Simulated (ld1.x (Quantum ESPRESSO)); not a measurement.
# Br: a PAW potential and its near relatives

Aim: generate and test one potential in full, then change a few of its settings and see what happens to hardness, ghosts and transferability.

Method: ld1.x (Quantum ESPRESSO) 7.5, PBE, scalar-relativistic.

3 further runs of the same task are left out: 3 that didn't finish.

**1. Starting point**

Typed settings, in words:

- element: bromine (Br, Z = 35)
- type: PAW
- frozen core: [Ar]
- valence charge: 17
- reference configuration: 3d10 4s2 4p5
- partial waves: 4s (bound): rcut 1.10, rcutus 1.50 bohr; 4s channel at -1.1 Ry: rcut 1.10, rcutus 1.50 bohr; 4p (bound): rcut 1.60, rcutus 1.85 bohr; 4p channel at 0.5 Ry: rcut 1.60, rcutus 1.85 bohr; 3d (bound): rcut 1.10, rcutus 1.30 bohr; 3d channel at -3 Ry: rcut 1.10, rcutus 1.30 bohr
- local potential: all-electron potential smoothed inside 1.40 bohr (lloc = -2)
- core correction: Bessel-smoothed model core, default radius (core density twice the valence density)
- augmentation charge: BESSEL, radius 0.85 bohr

The outer shells as boxes (Hund's rule for the drawing; the calculation is spin-unpolarised):

```
[Ar] core
3d [↑↓][↑↓][↑↓][↑↓][↑↓]
4s [↑↓]
4p [↑↓][↑↓][↑ ]
```

The nodes and maxima of the atom's own shells, from an earlier all-electron run, set the scale for the radii.

All-electron outer shells of the reference configuration (PBE, scalar-relativistic, ld1.x):

| shell | level (eV) | outermost node (bohr) | outermost maximum (bohr) |
| --- | --- | --- | --- |
| 3s | -238.08 | 0.23 | 0.48 |
| 3p | -173.49 | 0.21 | 0.48 |
| 3d | -66.72 | – | 0.43 |
| 4s | -20.13 | 0.67 | 1.41 |
| 4p | -7.86 | 0.70 | 1.66 |

**2. The first potential**

The input, Br.in:

```
 &input
   title='Br', zed=35., rel=1, dft='PBE', iswitch=3,
   config='[Ar] 3d10 4s2 4p5',
   nld=3, rlderiv=2.00, eminld=-7.0, emaxld=5.0, deld=0.02
 /
 &inputp
   pseudotype=3, lpaw=.true., tm=.true., lloc=-2, rcloc=1.40,
   nlcc=.true., new_core_ps=.true.,
   which_augfun='BESSEL', rmatch_augfun=0.85,
   file_pseudopw='Br.UPF', file_wfcaegen='ae.wfc', file_wfcncgen='nc.wfc', file_beta='beta', file_chi='chi', file_wfcusgen='us.wfc'
 /
6
4S  1  0   2.00   0.00  1.10  1.50  0.0
4S  1  0   0.00  -1.10  1.10  1.50  0.0
4P  2  1   5.00   0.00  1.60  1.85  0.0
4P  2  1   0.00   0.50  1.60  1.85  0.0
3D  3  2  10.00   0.00  1.10  1.30  0.0
3D  3  2   0.00  -3.00  1.10  1.30  0.0
 &test
   configts(1)='3d10 4s2 4p5'
 /
```

On the command line:

```bash
$ ld1.x < Br.in > Br.out
```

The output, Br.out (without the banner and most projector matrices):

```text
     Program LD1 v.7.5
     --------------------------- All-electron run ----------------------------

     Br
     scalar relativistic calculation

     atomic number is 35.00
     dft =PBE   lsd =0 sic =0 latt =0  beta=0.20 tr2=1.0E-14
     Exchange-correlation= PBE
                           (   1   4   3   4   0   0   0)
     mesh =1213 r(mesh) =  98.95369 a.u. xmin = -7.00 dx = 0.01250
     1 Ry =  13.60569312 eV, c = 137.03599908

     n l     nl                  e(Ry)          e(Ha)          e(eV)
     1 0     1S 1( 2.00)      -978.8645      -489.4322    -13318.1300
     2 0     2S 1( 2.00)      -127.3806       -63.6903     -1733.1013
     2 1     2P 1( 6.00)      -112.3470       -56.1735     -1528.5587
     3 0     3S 1( 2.00)       -17.4982        -8.7491      -238.0753
     3 1     3P 1( 6.00)       -12.7514        -6.3757      -173.4923
     3 2     3D 1(10.00)        -4.9037        -2.4519       -66.7184
     4 0     4S 1( 2.00)        -1.4798        -0.7399       -20.1342
     4 1     4P 1( 5.00)        -0.5777        -0.2888        -7.8596

     final scf error:  9.2E-15 reached in  38 iterations

     Etot =   -5212.829535 Ry,   -2606.414768 Ha,  -70924.158959 eV

     Ekin =    5325.613312 Ry,    2662.806656 Ha,   72458.660419 eV
     Encl =  -12569.667307 Ry,   -6284.833654 Ha, -171019.036043 eV
     Eh   =    2215.406330 Ry,    1107.703165 Ha,   30142.138670 eV
     Exc  =    -184.181870 Ry,     -92.090935 Ha,   -2505.922004 eV

     normalization and overlap integrals

     s(1S/1S) =  1.000000  <r> =   0.0427  <r2> =    0.0025  r(max) =   0.0279
     s(2S/2S) =  1.000000  <r> =   0.1895  <r2> =    0.0424  r(max) =   0.1584
     s(2P/2P) =  1.000000  <r> =   0.1654  <r2> =    0.0335  r(max) =   0.1280
     s(3S/3S) =  1.000000  <r> =   0.5514  <r2> =    0.3498  r(max) =   0.4817
     s(3P/3P) =  1.000000  <r> =   0.5641  <r2> =    0.3728  r(max) =   0.4817
     s(3D/3D) =  1.000000  <r> =   0.5904  <r2> =    0.4326  r(max) =   0.4305
     s(4S/4S) =  1.000000  <r> =   1.6749  <r2> =    3.2214  r(max) =   1.4115
     s(4P/4P) =  1.000000  <r> =   2.1055  <r2> =    5.2358  r(max) =   1.6606

     ------------------------ End of All-electron run ------------------------

     --------------------- Generating PAW atomic setup --------------------

      Generating local potential from pseudized AE potential:
      Matching radius rcloc =   1.4000
      Enforcing V''(0)=0 (lloc=-2)

      Local pseudo, rcloc= 1.411 Estimated cut-off energy=    15.33 Ry

      Computing core charge for nlcc:

       r > 0.25 : true rho core
      Core charge pseudized with two Bessel functions
      Integrated core pseudo-charge :  15.45
      Wfc-us  4S rcutus= 1.484  Estimated cut-off energy=    20.52 Ry
      Wfc-us  4S rcutus= 1.484  Estimated cut-off energy=    21.10 Ry
      Wfc-us  4P rcutus= 1.858  Estimated cut-off energy=    22.10 Ry
      Wfc-us  4P rcutus= 1.858  Estimated cut-off energy=    24.60 Ry
      Wfc-us  3D rcutus= 1.310  Estimated cut-off energy=    71.24 Ry
      Wfc-us  3D rcutus= 1.310  Estimated cut-off energy=   122.87 Ry

     Required augmentation: BESSEL   radius:    0.850000
     Suggested rho cutoff for augmentation: 135.46 Ry

     Estimated PAW energy = -450.769786 Ryd

     The PAW screened D coefficients
     1.83563     1.44590     0.00000     0.00000     0.00000     0.00000
     1.44590     1.13902     0.00000     0.00000     0.00000     0.00000
     0.00000     0.00000     0.71198     0.58720     0.00000     0.00000
     0.00000     0.00000     0.58720     0.48777     0.00000     0.00000
     0.00000     0.00000     0.00000     0.00000    -6.50951    -5.33871
     0.00000     0.00000     0.00000     0.00000    -5.33871   -13.27186

     The PAW descreened D coefficients (US)
    -0.35539    -0.28446     0.00000     0.00000     0.00000     0.00000
    -0.28446    -0.22755     0.00000     0.00000     0.00000     0.00000
     0.00000     0.00000    -1.22429    -1.01591     0.00000     0.00000
     0.00000     0.00000    -1.01591    -0.84280     0.00000     0.00000
     0.00000     0.00000     0.00000     0.00000     0.48418    -4.91742
     0.00000     0.00000     0.00000     0.00000    -4.91742   -18.01686

     ------------------- End of pseudopotential generation -------------------

     [... the all-electron block is printed once more ...]


     Computing logarithmic derivative in   1.99057
     Computing logarithmic derivative in   1.99057
     Computing the partial wave expansion
     R is outside the sphere for l=    0 j= 0.00
     R is outside the sphere for l=    0 j= 0.00
     R is outside the sphere for l=    1 j= 0.00
     R is outside the sphere for l=    1 j= 0.00
     R is outside the sphere for l=    2 j= 0.00
     R is outside the sphere for l=    2 j= 0.00

     ---------------------- Testing the pseudopotential ----------------------

     Br
     scalar relativistic calculation

     atomic number is 35.00   valence charge is 17.00
     dft = SLA  PW   PBX  PBC   lsd =0 sic =0 latt =0  beta=0.20 tr2=1.0E-14
     mesh =1213 r(mesh) =  98.95369 xmin = -7.00 dx = 0.01250

     n l     nl             e AE (Ry)        e PS (Ry)    De AE-PS (Ry)
     3 2     3D   1(10.00)       -4.90371       -4.90368       -0.00003
     1 0     4S   1( 2.00)       -1.47984       -1.47985        0.00001
     2 1     4P   1( 5.00)       -0.57767       -0.57768        0.00000

     eps = 8.1E-15  iter =  5

     Etot =   -5212.829535 Ry,   -2606.414768 Ha,  -70924.158959 eV
     Etotps =  -450.769655 Ry,    -225.384828 Ha,   -6133.033598 eV

     Ekin =     473.758740 Ry,     236.879370 Ha,    6445.816037 eV
     Encl =   -1003.115094 Ry,    -501.557547 Ha,  -13648.076133 eV
     Ehrt =     262.768593 Ry,     131.384296 Ha,    3575.148837 eV
     Ecxc =    -184.181895 Ry,     -92.090947 Ha,   -2505.922338 eV
     (Ecc =     -80.238136 Ry,     -40.119068 Ha,   -1091.695458 eV)

     ---------------------- End of pseudopotential test ----------------------
```

Wall time 1.3 s (1 thread, shared host). This counts the later configuration tests of the new file too.

Partial waves on a coarse radial grid (AE all-electron, PS pseudo):

```tsv
r (bohr)	4s AE	4s PS
0.093	0.2059	0.0703
0.185	0.1495	0.1402
0.278	-0.2043	0.2117
0.370	-0.4070	0.2833
0.463	-0.4028	0.3564
0.555	-0.2607	0.4289
0.648	-0.0540	0.5015
0.740	0.1614	0.5714
0.833	0.3607	0.6387
0.925	0.5261	0.7001
1.018	0.6571	0.7551
1.110	0.7520	0.8008
1.203	0.8167	0.8365
1.295	0.8542	0.8599
1.388	0.8697	0.8705
1.480	0.8675	0.8675
1.573	0.8511	0.8511
1.665	0.8246	0.8246
1.758	0.7901	0.7901
1.850	0.7509	0.7509
1.943	0.7081	0.7081
2.035	0.6640	0.6640
2.128	0.6191	0.6191
2.220	0.5750	0.5750
2.313	0.5317	0.5317
2.405	0.4904	0.4904
```

**3. Testing the new file in other configurations**

The input, Br.test.in:

```
 &input
   title='Br', zed=35., rel=1, dft='PBE', iswitch=2,
   config='[Ar] 3d10 4s2 4p5'
 /
 &test
   file_pseudo='Br.UPF', nconf=8,
   configts(1)='3d10 4s2 4p5',
   configts(2)='3d10 4s2 4p4',
   configts(3)='3d10 4s2 4p3',
   configts(4)='3d10 4s2 4p2',
   configts(5)='3d10 4s2 4p1',
   configts(6)='3d9 4s2 4p5',
   configts(7)='3d10 4s1 4p6',
   configts(8)='3d10 4s2 4p5.3'
 /
```

On the command line:

```bash
$ ld1.x < Br.test.in > Br.test.out
```

Br.test.out, the pseudopotential blocks:

```text
     ---------------------- Testing the pseudopotential ----------------------

     Br
     scalar relativistic calculation

     atomic number is 35.00   valence charge is 17.00
     dft =SLA  PW   PBX  PBC   lsd =0 sic =0 latt =0  beta=0.20 tr2=1.0E-14
     mesh =1213 r(mesh) =  98.95369 xmin = -7.00 dx = 0.01250

     n l     nl             e AE (Ry)        e PS (Ry)    De AE-PS (Ry)
     3 2     3D   1(10.00)       -4.90371       -4.90368       -0.00003
     1 0     4S   1( 2.00)       -1.47984       -1.47985        0.00001
     2 1     4P   1( 5.00)       -0.57767       -0.57768        0.00000

     eps = 8.1E-15  iter =  5

     Etot =   -5212.829535 Ry,   -2606.414768 Ha,  -70924.158959 eV
     Etotps =  -450.769655 Ry,    -225.384828 Ha,   -6133.033598 eV

     Ekin =     473.758740 Ry,     236.879370 Ha,    6445.816037 eV
     Encl =   -1003.115094 Ry,    -501.557547 Ha,  -13648.076133 eV
     Ehrt =     262.768593 Ry,     131.384296 Ha,    3575.148837 eV
     Ecxc =    -184.181895 Ry,     -92.090947 Ha,   -2505.922338 eV
     (Ecc =     -80.238136 Ry,     -40.119068 Ha,   -1091.695458 eV)

     ---------------------- End of pseudopotential test ----------------------

     ---------------------- Testing the pseudopotential ----------------------

     Br
     scalar relativistic calculation

     atomic number is 35.00   valence charge is 17.00
     dft =SLA  PW   PBX  PBC   lsd =0 sic =0 latt =0  beta=0.20 tr2=1.0E-14
     mesh =1213 r(mesh) =  98.95369 xmin = -7.00 dx = 0.01250

     n l     nl             e AE (Ry)        e PS (Ry)    De AE-PS (Ry)
     3 2     3D   1(10.00)       -5.72681       -5.72817        0.00136
     1 0     4S   1( 2.00)       -2.23398       -2.23402        0.00004
     2 1     4P   1( 4.00)       -1.28406       -1.28406        0.00000

     eps = 6.0E-15  iter = 13

     Etot =   -5211.906836 Ry,   -2605.953418 Ha,  -70911.604995 eV
     Etotps =  -449.846794 Ry,    -224.923397 Ha,   -6120.477429 eV
     dEtot_ae =       0.922699 Ry
     dEtot_ps =       0.922861 Ry,   Delta E=      -0.000162 Ry

     Ekin =     472.732268 Ry,     236.366134 Ha,    6431.850167 eV
     Encl =    -988.703808 Ry,    -494.351904 Ha,  -13452.000607 eV
     Ehrt =     249.643416 Ry,     124.821708 Ha,    3396.571709 eV
     Ecxc =    -183.518669 Ry,     -91.759335 Ha,   -2496.898697 eV
     (Ecc =     -80.238136 Ry,     -40.119068 Ha,   -1091.695458 eV)

     ---------------------- End of pseudopotential test ----------------------

     ---------------------- Testing the pseudopotential ----------------------

     Br
     scalar relativistic calculation

     atomic number is 35.00   valence charge is 17.00
     dft =SLA  PW   PBX  PBC   lsd =0 sic =0 latt =0  beta=0.20 tr2=1.0E-14
     mesh =1213 r(mesh) =  98.95369 xmin = -7.00 dx = 0.01250

     n l     nl             e AE (Ry)        e PS (Ry)    De AE-PS (Ry)
     3 2     3D   1(10.00)       -6.67274       -6.67665        0.00390
     1 0     4S   1( 2.00)       -3.07502       -3.07518        0.00016
     2 1     4P   1( 3.00)       -2.07453       -2.07459        0.00006

     eps = 1.1E-15  iter = 15

     Etot =   -5210.233974 Ry,   -2605.116987 Ha,  -70888.844544 eV
     Etotps =  -448.173622 Ry,    -224.086811 Ha,   -6097.712771 eV
     dEtot_ae =       2.595562 Ry
     dEtot_ps =       2.596033 Ry,   Delta E=      -0.000471 Ry

     Ekin =     470.800178 Ry,     235.400089 Ha,    6405.562745 eV
     Encl =    -971.710727 Ry,    -485.855364 Ha,  -13220.797959 eV
     Ehrt =     235.485380 Ry,     117.742690 Ha,    3203.941816 eV
     Ecxc =    -182.748453 Ry,     -91.374227 Ha,   -2486.419373 eV
     (Ecc =     -80.238136 Ry,     -40.119068 Ha,   -1091.695458 eV)

     ---------------------- End of pseudopotential test ----------------------

     ---------------------- Testing the pseudopotential ----------------------

     Br
     scalar relativistic calculation

     atomic number is 35.00   valence charge is 17.00
     dft =SLA  PW   PBX  PBC   lsd =0 sic =0 latt =0  beta=0.20 tr2=1.0E-14
     mesh =1213 r(mesh) =  98.95369 xmin = -7.00 dx = 0.01250

     n l     nl             e AE (Ry)        e PS (Ry)    De AE-PS (Ry)
     3 2     3D   1(10.00)       -7.72172       -7.72965        0.00792  !
     1 0     4S   1( 2.00)       -3.98388       -3.98435        0.00046
     2 1     4P   1( 2.00)       -2.93163       -2.93188        0.00025

     eps = 7.3E-15  iter = 15

     Etot =   -5207.736308 Ry,   -2603.868154 Ha,  -70854.862071 eV
     Etotps =  -445.675397 Ry,    -222.837699 Ha,   -6063.722690 eV
     dEtot_ae =       5.093227 Ry
     dEtot_ps =       5.094258 Ry,   Delta E=      -0.001030 Ry

     Ekin =     467.852884 Ry,     233.926442 Ha,    6365.462767 eV
     Encl =    -952.376610 Ry,    -476.188305 Ha,  -12957.743894 eV
     Ehrt =     220.750123 Ry,     110.375061 Ha,    3003.458425 eV
     Ecxc =    -181.901794 Ry,     -90.950897 Ha,   -2474.899988 eV
     (Ecc =     -80.238136 Ry,     -40.119068 Ha,   -1091.695458 eV)

     ---------------------- End of pseudopotential test ----------------------
```

4 tests gave no usable energy difference (3d10 4s2 4p1; 3d9 4s2 4p5; 3d10 4s1 4p6; 3d10 4s2 4p5.3); the test run stopped with "negative rho".

The tests as a table, with energies relative to 3d10 4s2 4p5.

| valence configuration | charge | ΔE all-electron (eV) | error AE − PS (meV) |
| --- | --- | --- | --- |
| 3d10 4s2 4p4 | +1 | 12.554 | -2.2 |
| 3d10 4s2 4p3 | +2 | 35.314 | -6.4 |
| 3d10 4s2 4p2 | +3 | 69.297 | -14 |

**4. Does it scatter like the atom?**

Taken from the files of the generation run. The phase is arctan(r·u′/u) with u = r·R, unwrapped, with energies in Ry. A pole is an energy at which the radial function vanishes at the test radius. The pseudo phase is shifted by a multiple of π to meet the all-electron one at the reference energy. Levels narrower than the energy grid can be missing from the poles. The last column is the largest difference on the grid between −1 and +1 Ry.

| channel | radius (bohr) | reference (Ry) | poles AE | poles PS | window around the reference with phases within 0.05 rad (Ry) | largest difference near zero (rad) |
| --- | --- | --- | --- | --- | --- | --- |
| s | 1.99 | -1.48 | 0.40 | 0.40 | below 5.0 | 0.000 |
| p | 1.99 | -0.58 | 2.07 | 2.07 | the whole range | 0.000 |
| d | 1.99 | -4.90 | -4.88, 4.90 | -4.88, 4.99 | the whole range | 0.004 |

Phases (rad) along the scan:

```tsv
E (Ry)	d AE	d PS	s AE	s PS
-7.00	1.378	1.378	1.343	1.343
-6.48	1.369	1.369	1.329	1.329
-5.96	1.357	1.357	1.311	1.311
-5.44	1.337	1.337	1.290	1.290
-4.92	-0.785	-0.784	1.261	1.261
-4.40	-1.784	-1.784	1.223	1.222
-3.88	-1.809	-1.809	1.165	1.165
-3.36	-1.830	-1.830	1.072	1.072
-2.84	-1.853	-1.853	0.893	0.892
-2.32	-1.880	-1.880	0.455	0.455
-1.80	-1.915	-1.915	-0.484	-0.485
-1.28	-1.961	-1.961	-1.116	-1.116
-0.76	-2.028	-2.028	-1.363	-1.363
-0.24	-2.132	-2.132	-1.484	-1.484
0.28	-2.313	-2.312	-1.557	-1.558
0.80	-2.670	-2.667	-1.610	-1.611
1.32	-3.325	-3.316	-1.653	-1.654
1.84	-3.951	-3.942	-1.691	-1.692
2.36	-4.283	-4.277	-1.729	-1.731
2.88	-4.455	-4.449	-1.770	-1.773
3.40	-4.556	-4.551	-1.817	-1.823
3.92	-4.625	-4.620	-1.877	-1.887
4.44	-4.676	-4.670	-1.960	-1.981
4.96	-4.716	-4.710	-2.087	-2.135
```

**5. Cutoff and ghost test in a Bessel basis**

This step uses the generator's waves and projectors in a separate script. Basis: spherical Bessel functions vanishing at 20 bohr, q² up to the cutoff; potential fixed at the reference.

All-electron valence levels (Ry): 4s -1.4798, 4p -0.5777, 3d -4.9037. The lowest levels of each channel (Ry) by cutoff; the last column sums, over occupied levels, occupation times the distance from the level at 400 Ry. A positive value at high cutoff is not a bound level.

```tsv
cutoff (Ry)	s #1	p #1	d #1	f #1	Σ f·Δε (mRy)
8	-1.4539	-0.5444	-1.1524	0.1178	37731.8
12	-1.4705	-0.5707	-2.7916	0.1178	21175.0
21	-1.4793	-0.5774	-4.3514	0.1178	5525.8
30	-1.4794	-0.5776	-4.7225	0.1178	1813.6
45	-1.4798	-0.5777	-4.8818	0.1178	219.4
55	-1.4798	-0.5777	-4.8995	0.1178	42.7
70	-1.4798	-0.5777	-4.9030	0.1178	7.5
80	-1.4798	-0.5777	-4.9030	0.1178	7.1
100	-1.4799	-0.5777	-4.9035	0.1178	2.1
140	-1.4799	-0.5777	-4.9037	0.1178	0.6
180	-1.4799	-0.5777	-4.9037	0.1178	0.2
400	-1.4799	-0.5777	-4.9037	0.1178	0.0
```

The sum stays within 10 mRy from 70 Ry and within 1 mRy from 140 Ry. The sum leaves out empty levels, which can need more. Ghost test: no level below the all-electron spectrum of its channel (s, p, d, f tested).

(Part 1 of 2 ends here.)
